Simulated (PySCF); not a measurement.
# CH₆F₂OSi₂: core binding energies at several levels of theory, part 3 of 3

PySCF 2.14.0. Atoms count from 0.

## Step 8: Core-electron binding energies: SCAN, X2C

What the job is given:

```
{"job": {"kind": "xps", "basis": "def2-TZVP"}, "charge": 0, "multiplicity": 1}
F     -1.146881    -1.427831     0.959982
C     -1.752071    -0.639839     0.026278
F     -3.006208    -0.345756     0.463778
Si    -0.753669     0.986363    -0.149340
O      0.794385     0.591668    -0.568574
Si     2.169824    -0.192616    -0.055317
H     -1.847289    -1.236962    -0.900365
H     -0.809834     1.679861     1.168856
H     -1.356820     1.819726    -1.223334
H      2.576539     0.320729     1.286809
H      1.925456    -1.661716     0.030432
H      3.245973     0.078649    -1.048097
```

Method: delta-SCF UKS SCAN, def2-TZVP on the ionised atom, pcseg-1 elsewhere, spin-free X2C.

The log of the run:

```text
ground state, core basis on atom 0 (F), 139 functions
  cycle   1  E = -896.72898526  |g| = 9.29e-01
  cycle   2  E = -896.25245369  |g| = 1.86e+00
  cycle   3  E = -896.86954501  |g| = 1.65e-01
  cycle   4  E = -896.87382344  |g| = 9.92e-02
  cycle   5  E = -896.87540162  |g| = 1.59e-02
  cycle   6  E = -896.87545938  |g| = 4.78e-03
  cycle   7  E = -896.87545913  |g| = 1.19e-03
  cycle   8  E = -896.87545999  |g| = 5.66e-04
  cycle   9  E = -896.87546089  |g| = 1.70e-04
  E(ground) = -896.94062648 Eh
hole in F 1s of atom 0
  cycle   1  E = -870.50667464  |g| = 2.46e+00
  cycle   2  E = -869.73116280  |g| = 2.15e+00
  cycle   3  E = -871.06478733  |g| = 7.85e-01
  cycle   4  E = -871.30187776  |g| = 4.34e-01
  cycle   5  E = -871.36210688  |g| = 1.52e-01
  cycle   6  E = -871.36953277  |g| = 4.28e-02
  cycle   7  E = -871.37025565  |g| = 7.45e-03
  cycle   8  E = -871.37026369  |g| = 6.58e-03
  cycle   9  E = -871.37027938  |g| = 1.07e-03
  cycle  10  E = -871.37028097  |g| = 2.61e-04
  E(ion) = -871.44152181 Eh   <S^2> = 0.7565   hole on atom = 1.000   binding energy = 693.866 eV
ground state, core basis on atom 1 (C), 139 functions
  cycle   1  E = -896.84268712  |g| = 8.39e-02
  cycle   2  E = -896.84048072  |g| = 1.44e-01
  cycle   3  E = -896.84372953  |g| = 8.84e-03
  cycle   4  E = -896.84374458  |g| = 3.02e-03
  cycle   5  E = -896.84374475  |g| = 1.05e-03
  cycle   6  E = -896.84374475  |g| = 3.27e-04
  E(ground) = -896.90634560 Eh
hole in C 1s of atom 1
  cycle   1  E = -885.45242947  |g| = 1.46e+00
  cycle   2  E = -878.34105644  |g| = 3.03e+00
  cycle   3  E = -884.63668827  |g| = 1.64e+00
  cycle   4  E = -885.84053922  |g| = 5.74e-01
  cycle   5  E = -885.93413990  |g| = 3.92e-01
  cycle   6  E = -885.97866784  |g| = 1.61e-01
  cycle   7  E = -885.98623644  |g| = 6.33e-02
  cycle   8  E = -885.98778399  |g| = 1.13e-02
  cycle   9  E = -885.98783747  |g| = 6.25e-03
  cycle  10  E = -885.98785102  |g| = 1.93e-03
  cycle  11  E = -885.98785490  |g| = 5.95e-04
  cycle  12  E = -885.98785561  |g| = 1.93e-04
  E(ion) = -886.05158786 Eh   <S^2> = 0.7703   hole on atom = 1.000   binding energy = 295.373 eV
ground state, core basis on atom 3 (Si), 141 functions
  cycle   1  E = -896.87057603  |g| = 4.79e-02
  cycle   2  E = -896.87055986  |g| = 4.22e-02
  cycle   3  E = -896.87080375  |g| = 1.64e-02
  cycle   4  E = -896.87085340  |g| = 2.66e-03
  cycle   5  E = -896.87085425  |g| = 9.06e-04
  cycle   6  E = -896.87085540  |g| = 4.14e-04
  E(ground) = -896.89183542 Eh
hole in Si 1s of atom 3
  cycle   1  E = -827.88792250  |g| = 2.95e+00
  cycle   2  E = -827.20027290  |g| = 2.02e+00
  cycle   3  E = -828.34001923  |g| = 8.52e-01
  cycle   4  E = -828.79395336  |g| = 2.55e-01
  cycle   5  E = -828.80142005  |g| = 2.06e-01
  cycle   6  E = -828.81579233  |g| = 3.39e-02
  cycle   7  E = -828.81619170  |g| = 1.86e-02
  cycle   8  E = -828.81631877  |g| = 4.53e-03
  cycle   9  E = -828.81632690  |g| = 1.53e-03
  cycle  10  E = -828.81632905  |g| = 5.98e-04
  cycle  11  E = -828.81632895  |g| = 3.14e-04
  E(ion) = -828.84681086 Eh   <S^2> = 0.7520   hole on atom = 1.000   binding energy = 1851.599 eV
hole in Si 2p of atom 3
  cycle   1  E = -892.56389333  |g| = 1.18e+00
  cycle   2  E = -892.34940721  |g| = 1.09e+00
  cycle   3  E = -892.80967715  |g| = 3.72e-01
  cycle   4  E = -892.86596085  |g| = 1.56e-01
  cycle   5  E = -892.87365378  |g| = 5.19e-02
  cycle   6  E = -892.87472391  |g| = 2.26e-02
  cycle   7  E = -892.87491284  |g| = 4.82e-03
  cycle   8  E = -892.87492140  |g| = 1.75e-03
  cycle   9  E = -892.87492171  |g| = 4.15e-04
  E(ion) = -892.90930338 Eh   <S^2> = 0.7512   hole on atom = 1.003   binding energy = 108.370 eV
  2p3/2 = 108.123 eV   2p1/2 = 108.736 eV
ground state, core basis on atom 4 (O), 139 functions
  cycle   1  E = -896.86804791  |g| = 7.93e-02
  cycle   2  E = -896.86465545  |g| = 1.58e-01
  cycle   3  E = -896.86918329  |g| = 9.17e-03
  cycle   4  E = -896.86920073  |g| = 2.80e-03
  cycle   5  E = -896.86919788  |g| = 1.34e-03
  cycle   6  E = -896.86920073  |g| = 1.81e-04
  E(ground) = -896.92863047 Eh
hole in O 1s of atom 4
  cycle   1  E = -876.25510269  |g| = 2.14e+00
  cycle   2  E = -875.80918465  |g| = 1.96e+00
  cycle   3  E = -876.97040571  |g| = 4.97e-01
  cycle   4  E = -877.03565135  |g| = 2.67e-01
  cycle   5  E = -877.05807224  |g| = 8.39e-02
  cycle   6  E = -877.06032402  |g| = 1.92e-02
  cycle   7  E = -877.06047443  |g| = 4.90e-03
  cycle   8  E = -877.06048071  |g| = 3.27e-03
  cycle   9  E = -877.06048305  |g| = 7.48e-04
  cycle  10  E = -877.06048486  |g| = 2.03e-04
  E(ion) = -877.12045480 Eh   <S^2> = 0.7613   hole on atom = 1.000   binding energy = 539.008 eV
ground state, core basis on atom 5 (Si), 141 functions
  cycle   1  E = -896.86394316  |g| = 1.34e-01
  cycle   2  E = -896.85626817  |g| = 2.40e-01
  cycle   3  E = -896.86684998  |g| = 2.01e-02
  cycle   4  E = -896.86692362  |g| = 2.78e-03
  cycle   5  E = -896.86692478  |g| = 1.63e-03
  cycle   6  E = -896.86692550  |g| = 5.31e-04
  cycle   7  E = -896.86692652  |g| = 8.72e-05
  E(ground) = -896.88883249 Eh
hole in Si 1s of atom 5
  cycle   1  E = -827.88991521  |g| = 2.95e+00
  cycle   2  E = -826.60726567  |g| = 2.01e+00
  cycle   3  E = -824.72058086  |g| = 2.19e+00
  cycle   4  E = -828.69672158  |g| = 4.50e-01
  cycle   5  E = -828.76634908  |g| = 3.34e-01
  cycle   6  E = -828.80763562  |g| = 1.09e-01
  cycle   7  E = -828.81283470  |g| = 3.87e-02
  cycle   8  E = -828.81332784  |g| = 2.56e-02
  cycle   9  E = -828.81357113  |g| = 6.20e-03
  cycle  10  E = -828.81359028  |g| = 1.42e-03
  cycle  11  E = -828.81359128  |g| = 7.06e-04
  cycle  12  E = -828.81359027  |g| = 2.07e-04
  E(ion) = -828.84336074 Eh   <S^2> = 0.7518   hole on atom = 1.000   binding energy = 1851.612 eV
hole in Si 2p of atom 5
  cycle   1  E = -892.56625790  |g| = 1.18e+00
  cycle   2  E = -891.08188218  |g| = 1.45e+00
  cycle   3  E = -892.59153081  |g| = 7.31e-01
  cycle   4  E = -892.84020957  |g| = 2.15e-01
  cycle   5  E = -892.85775343  |g| = 1.95e-01
  cycle   6  E = -892.87236029  |g| = 3.89e-02
  cycle   7  E = -892.87290200  |g| = 1.65e-02
  cycle   8  E = -892.87298422  |g| = 6.17e-03
  cycle   9  E = -892.87299781  |g| = 1.27e-03
  cycle  10  E = -892.87299740  |g| = 4.39e-04
  E(ion) = -892.90669693 Eh   <S^2> = 0.7511   hole on atom = 1.003   binding energy = 108.359 eV
  2p3/2 = 108.104 eV   2p1/2 = 108.718 eV
```

It took 37 s on 1 thread of Arm Neoverse V1, shared host; peak memory 0.54 GiB.

Binding energies by hole, beside the orbital energy of the ground state; the difference holds orbital relaxation and, for a density functional, its self-interaction error:

```csv
hole,stands for,environment,ΔSCF (eV; 2p as the shell's mean),−ε (eV),⟨S²⟩
F1s on F0,"F0, F2",fluorine of a CF2 group,693.87,667.2,0.757
C1s on C1,C1,sp3 CH bonded to 2 F and Si,295.37,277.6,0.770
Si1s on Si3,Si3,"silicon bonded to C, O, 2 H",1851.60,1795.3,0.752
Si2p on Si3,Si3,"silicon bonded to C, O, 2 H",108.33,97.2,0.751
O1s on O4,O4,oxygen bonded to 2 Si,539.01,516.9,0.761
Si1s on Si5,Si5,"silicon bonded to O, 3 H",1851.61,1795.2,0.752
Si2p on Si5,Si5,"silicon bonded to O, 3 H",108.31,97.1,0.751
```

Each hole run stands for the others of its class of like atoms.

With the spin-orbit splitting: Si3 2p3/2 108.12, 2p1/2 108.74 eV; Si5 2p3/2 108.10, 2p1/2 108.72 eV. The table gives each 2p level as the mean over the whole 2p shell (two parts 2p3/2, one part 2p1/2), which differs a little from the single hole in the log.

## Step 9: Core holes by ΔSCF: SCAN, non-relativistic

Same as in step 8 but for these lines:

```diff
@@ -1,2 +1,2 @@
-{"job": {"kind": "xps", "basis": "def2-TZVP"}, "charge": 0, "multiplicity": 1}
+{"job": {"kind": "xps", "x2c": false}, "charge": 0, "multiplicity": 1}
 F     -1.146881    -1.427831     0.959982
```

Method: delta-SCF UKS SCAN, pcX-2 on the ionised atom, pcseg-1 elsewhere, non-relativistic.

The log of the run:

```text
ground state, core basis on atom 0 (F), 153 functions
  cycle   1  E = -895.40062230  |g| = 9.27e-01
  cycle   2  E = -894.93581387  |g| = 1.84e+00
  cycle   3  E = -895.53911074  |g| = 1.64e-01
  cycle   4  E = -895.54319178  |g| = 1.03e-01
  cycle   5  E = -895.54489661  |g| = 1.62e-02
  cycle   6  E = -895.54495350  |g| = 4.82e-03
  cycle   7  E = -895.54495807  |g| = 1.23e-03
  cycle   8  E = -895.54495936  |g| = 4.92e-04
  E(ground) = -895.61051867 Eh
hole in F 1s of atom 0
  cycle   1  E = -869.20089621  |g| = 2.58e+00
  cycle   2  E = -868.38020676  |g| = 2.42e+00
  cycle   3  E = -869.81840733  |g| = 7.44e-01
  cycle   4  E = -870.00659979  |g| = 4.75e-01
  cycle   5  E = -870.08163654  |g| = 1.51e-01
  cycle   6  E = -870.08908543  |g| = 4.03e-02
  cycle   7  E = -870.08973511  |g| = 6.87e-03
  cycle   8  E = -870.08974128  |g| = 6.56e-03
  cycle   9  E = -870.08975875  |g| = 1.22e-03
  cycle  10  E = -870.08975961  |g| = 2.77e-04
  E(ion) = -870.16113023 Eh   <S^2> = 0.7572   hole on atom = 1.000   binding energy = 692.513 eV
ground state, core basis on atom 1 (C), 153 functions
  cycle   1  E = -895.51189582  |g| = 8.66e-02
  cycle   2  E = -895.50994370  |g| = 1.35e-01
  cycle   3  E = -895.51278729  |g| = 1.31e-02
  cycle   4  E = -895.51280953  |g| = 7.24e-03
  cycle   5  E = -895.51281463  |g| = 1.43e-03
  cycle   6  E = -895.51281681  |g| = 3.98e-04
  E(ground) = -895.57524319 Eh
hole in C 1s of atom 1
  cycle   1  E = -884.12278053  |g| = 1.49e+00
  cycle   2  E = -876.87574086  |g| = 3.27e+00
  cycle   3  E = -884.23270070  |g| = 9.88e-01
  cycle   4  E = -884.53217741  |g| = 6.04e-01
  cycle   5  E = -884.66645452  |g| = 1.37e-01
  cycle   6  E = -884.67216836  |g| = 5.26e-02
  cycle   7  E = -884.67285311  |g| = 3.23e-02
  cycle   8  E = -884.67320182  |g| = 5.65e-03
  cycle   9  E = -884.67322063  |g| = 1.56e-03
  cycle  10  E = -884.67322525  |g| = 8.51e-04
  cycle  11  E = -884.67322359  |g| = 7.31e-04
  cycle  12  E = -884.67322440  |g| = 2.10e-04
  E(ion) = -884.73715648 Eh   <S^2> = 0.7719   hole on atom = 1.000   binding energy = 294.919 eV
ground state, core basis on atom 3 (Si), 164 functions
  cycle   1  E = -895.54946546  |g| = 3.42e-02
  cycle   2  E = -895.54952840  |g| = 2.13e-02
  cycle   3  E = -895.54961119  |g| = 5.63e-03
  cycle   4  E = -895.54961832  |g| = 1.30e-03
  cycle   5  E = -895.54961734  |g| = 5.36e-04
  cycle   6  E = -895.54961836  |g| = 1.45e-04
  E(ground) = -895.57128151 Eh
hole in Si 1s of atom 3
  cycle   1  E = -826.75436597  |g| = 4.32e+00
  cycle   2  E = -826.07996858  |g| = 2.41e+00
  cycle   3  E = -827.13728745  |g| = 1.03e+00
  cycle   4  E = -827.75739770  |g| = 3.38e-01
  cycle   5  E = -827.77383299  |g| = 2.58e-01
  cycle   6  E = -827.79636389  |g| = 5.05e-02
  cycle   7  E = -827.79703328  |g| = 3.35e-02
  cycle   8  E = -827.79743217  |g| = 7.55e-03
  cycle   9  E = -827.79745660  |g| = 2.45e-03
  cycle  10  E = -827.79745947  |g| = 8.75e-04
  cycle  11  E = -827.79745847  |g| = 4.27e-04
  E(ion) = -827.82749770 Eh   <S^2> = 0.7523   hole on atom = 1.000   binding energy = 1843.402 eV
hole in Si 2p of atom 3
  cycle   1  E = -891.24642990  |g| = 1.23e+00
  cycle   2  E = -891.03332498  |g| = 1.17e+00
  cycle   3  E = -891.50517726  |g| = 3.55e-01
  cycle   4  E = -891.55381729  |g| = 1.60e-01
  cycle   5  E = -891.56130660  |g| = 5.77e-02
  cycle   6  E = -891.56268258  |g| = 2.22e-02
  cycle   7  E = -891.56285299  |g| = 7.07e-03
  cycle   8  E = -891.56286992  |g| = 2.64e-03
  cycle   9  E = -891.56287103  |g| = 4.39e-04
  E(ion) = -891.59666595 Eh   <S^2> = 0.7514   hole on atom = 1.003   binding energy = 108.155 eV
  2p3/2 = 107.909 eV   2p1/2 = 108.527 eV
ground state, core basis on atom 4 (O), 153 functions
  cycle   1  E = -895.53892170  |g| = 8.10e-02
  cycle   2  E = -895.53662012  |g| = 1.32e-01
  cycle   3  E = -895.53967828  |g| = 1.94e-02
  cycle   4  E = -895.53973784  |g| = 4.32e-03
  cycle   5  E = -895.53974650  |g| = 1.31e-03
  cycle   6  E = -895.53974358  |g| = 2.94e-04
  E(ground) = -895.59910451 Eh
hole in O 1s of atom 4
  cycle   1  E = -874.94148466  |g| = 2.23e+00
  cycle   2  E = -874.45740768  |g| = 2.21e+00
  cycle   3  E = -875.71380174  |g| = 4.23e-01
  cycle   4  E = -875.74478245  |g| = 2.81e-01
  cycle   5  E = -875.77035488  |g| = 7.53e-02
  cycle   6  E = -875.77205629  |g| = 2.16e-02
  cycle   7  E = -875.77225101  |g| = 6.06e-03
  cycle   8  E = -875.77226150  |g| = 3.01e-03
  cycle   9  E = -875.77226579  |g| = 1.02e-03
  cycle  10  E = -875.77226391  |g| = 2.01e-04
  E(ion) = -875.83173191 Eh   <S^2> = 0.7620   hole on atom = 1.000   binding energy = 537.898 eV
ground state, core basis on atom 5 (Si), 164 functions
  cycle   1  E = -895.54485157  |g| = 1.15e-01
  cycle   2  E = -895.53892335  |g| = 2.11e-01
  cycle   3  E = -895.54713506  |g| = 1.25e-02
  cycle   4  E = -895.54717091  |g| = 4.04e-03
  cycle   5  E = -895.54716924  |g| = 1.85e-03
  cycle   6  E = -895.54717017  |g| = 4.78e-04
  E(ground) = -895.56983812 Eh
hole in Si 1s of atom 5
  cycle   1  E = -826.75827144  |g| = 4.32e+00
  cycle   2  E = -825.46846586  |g| = 2.40e+00
  cycle   3  E = -818.61162035  |g| = 3.13e+00
  cycle   4  E = -827.60956182  |g| = 6.03e-01
  cycle   5  E = -827.73280483  |g| = 3.95e-01
  cycle   6  E = -827.78864059  |g| = 1.42e-01
  cycle   7  E = -827.79617449  |g| = 3.78e-02
  cycle   8  E = -827.79662173  |g| = 2.60e-02
  cycle   9  E = -827.79685931  |g| = 9.36e-03
  cycle  10  E = -827.79689584  |g| = 1.91e-03
  cycle  11  E = -827.79689759  |g| = 9.20e-04
  cycle  12  E = -827.79689733  |g| = 2.70e-04
  E(ion) = -827.82630328 Eh   <S^2> = 0.7522   hole on atom = 1.000   binding energy = 1843.395 eV
hole in Si 2p of atom 5
  cycle   1  E = -891.25070136  |g| = 1.22e+00
  cycle   2  E = -889.74348979  |g| = 1.53e+00
  cycle   3  E = -891.28316265  |g| = 7.35e-01
  cycle   4  E = -891.53282533  |g| = 2.13e-01
  cycle   5  E = -891.54774844  |g| = 1.97e-01
  cycle   6  E = -891.56238442  |g| = 3.63e-02
  cycle   7  E = -891.56284185  |g| = 1.56e-02
  cycle   8  E = -891.56291310  |g| = 6.53e-03
  cycle   9  E = -891.56292854  |g| = 1.22e-03
  cycle  10  E = -891.56292877  |g| = 4.68e-04
  E(ion) = -891.59628885 Eh   <S^2> = 0.7513   hole on atom = 1.003   binding energy = 108.126 eV
  2p3/2 = 107.872 eV   2p1/2 = 108.491 eV
```

Wall time 37 s (1 thread of Arm Neoverse V1, shared host); peak memory 0.54 GiB.

The holes in one table. −ε is the ground-state orbital energy:

```csv
hole,stands for,environment,ΔSCF (eV; 2p as the shell's mean),−ε (eV),⟨S²⟩
F1s on F0,"F0, F2",fluorine of a CF2 group,692.51,666.5,0.757
C1s on C1,C1,sp3 CH bonded to 2 F and Si,294.92,277.6,0.772
Si1s on Si3,Si3,"silicon bonded to C, O, 2 H",1843.40,1790.2,0.752
Si2p on Si3,Si3,"silicon bonded to C, O, 2 H",108.11,97.2,0.751
O1s on O4,O4,oxygen bonded to 2 Si,537.90,516.6,0.762
Si1s on Si5,Si5,"silicon bonded to O, 3 H",1843.40,1790.0,0.752
Si2p on Si5,Si5,"silicon bonded to O, 3 H",108.08,97.0,0.751
```

Each hole run stands for the others of its class of like atoms.

With the spin-orbit splitting: Si3 2p3/2 107.91, 2p1/2 108.53 eV; Si5 2p3/2 107.87, 2p1/2 108.49 eV. The table gives each 2p level as the mean over the whole 2p shell (two parts 2p3/2, one part 2p1/2), which differs a little from the single hole in the log.

## Step 10: Summary of results

This closing draws on all 3 parts.

| quantity | value |
| --- | --- |
| Si1s binding energies, SCAN/pcX-2 | Si3 1847.75, Si5 1847.74 eV |
| Si2p binding energies, SCAN/pcX-2 | Si3 108.07, Si5 108.03 eV |
| F1s binding energies, SCAN/pcX-2 | F0 693.15 eV |
| C1s binding energies, SCAN/pcX-2 | C1 295.01 eV |
| O1s binding energies, SCAN/pcX-2 | O4 538.27 eV |
| Si1s binding energies, B3LYP/pcX-2 | Si3 1846.45, Si5 1846.42 eV |
| Si2p binding energies, B3LYP/pcX-2 | Si3 108.07, Si5 108.01 eV |
| F1s binding energies, B3LYP/pcX-2 | F0 692.82 eV |
| C1s binding energies, B3LYP/pcX-2 | C1 295.06 eV |
| O1s binding energies, B3LYP/pcX-2 | O4 537.98 eV |
| Si1s binding energies, PBE0/pcX-2 | Si3 1845.58, Si5 1845.53 eV |
| Si2p binding energies, PBE0/pcX-2 | Si3 107.71, Si5 107.65 eV |
| F1s binding energies, PBE0/pcX-2 | F0 692.24 eV |
| C1s binding energies, PBE0/pcX-2 | C1 294.52 eV |
| O1s binding energies, PBE0/pcX-2 | O4 537.49 eV |
| Si1s binding energies, PBE/pcX-2 | Si5 1844.34, Si3 1844.31 eV |
| Si2p binding energies, PBE/pcX-2 | Si5 107.29, Si3 107.28 eV |
| F1s binding energies, PBE/pcX-2 | F0 691.95 eV |
| C1s binding energies, PBE/pcX-2 | C1 293.90 eV |
| O1s binding energies, PBE/pcX-2 | O4 537.19 eV |
| Si1s binding energies, HF/pcX-2 | Si3 1848.92, Si5 1848.77 eV |
| Si2p binding energies, HF/pcX-2 | Si3 107.74, Si5 107.56 eV |
| F1s binding energies, HF/pcX-2 | F0 692.35 eV |
| C1s binding energies, HF/pcX-2 | C1 295.33 eV |
| O1s binding energies, HF/pcX-2 | O4 537.59 eV |
| Si1s binding energies, SCAN/pcX-1 | Si3 1847.87, Si5 1847.87 eV |
| Si2p binding energies, SCAN/pcX-1 | Si3 108.31, Si5 108.26 eV |
| F1s binding energies, SCAN/pcX-1 | F0 693.29 eV |
| C1s binding energies, SCAN/pcX-1 | C1 295.02 eV |
| O1s binding energies, SCAN/pcX-1 | O4 538.42 eV |
| Si1s binding energies, SCAN/def2-TZVP | Si5 1851.61, Si3 1851.60 eV |
| Si2p binding energies, SCAN/def2-TZVP | Si3 108.33, Si5 108.31 eV |
| F1s binding energies, SCAN/def2-TZVP | F0 693.87 eV |
| C1s binding energies, SCAN/def2-TZVP | C1 295.37 eV |
| O1s binding energies, SCAN/def2-TZVP | O4 539.01 eV |
| Si1s binding energies, SCAN/pcX-2, non-relativistic | Si3 1843.40, Si5 1843.40 eV |
| Si2p binding energies, SCAN/pcX-2, non-relativistic | Si3 108.11, Si5 108.08 eV |
| F1s binding energies, SCAN/pcX-2, non-relativistic | F0 692.51 eV |
| C1s binding energies, SCAN/pcX-2, non-relativistic | C1 294.92 eV |
| O1s binding energies, SCAN/pcX-2, non-relativistic | O4 537.90 eV |

In words: Single values in the summary come from the first sound run of each kind (SCAN/pcX-2), which need not be the best level. At SCAN/pcX-2: the Si2p levels computed lie within 0.03 eV of one another, too close to rank. At B3LYP/pcX-2: the Si1s levels computed lie within 0.03 eV of one another, too close to rank. At PBE/pcX-2: the Si1s levels computed lie within 0.03 eV of one another, too close to rank. At HF/pcX-2: Si3 (silicon bonded to C, O, 2 H) binds its Si1s electron 0.15 eV more tightly than Si5 (silicon bonded to O, 3 H). At SCAN/pcX-1: the Si1s levels computed lie within 0.00 eV of one another, too close to rank. At SCAN/def2-TZVP: the Si1s levels computed lie within 0.01 eV of one another, too close to rank.
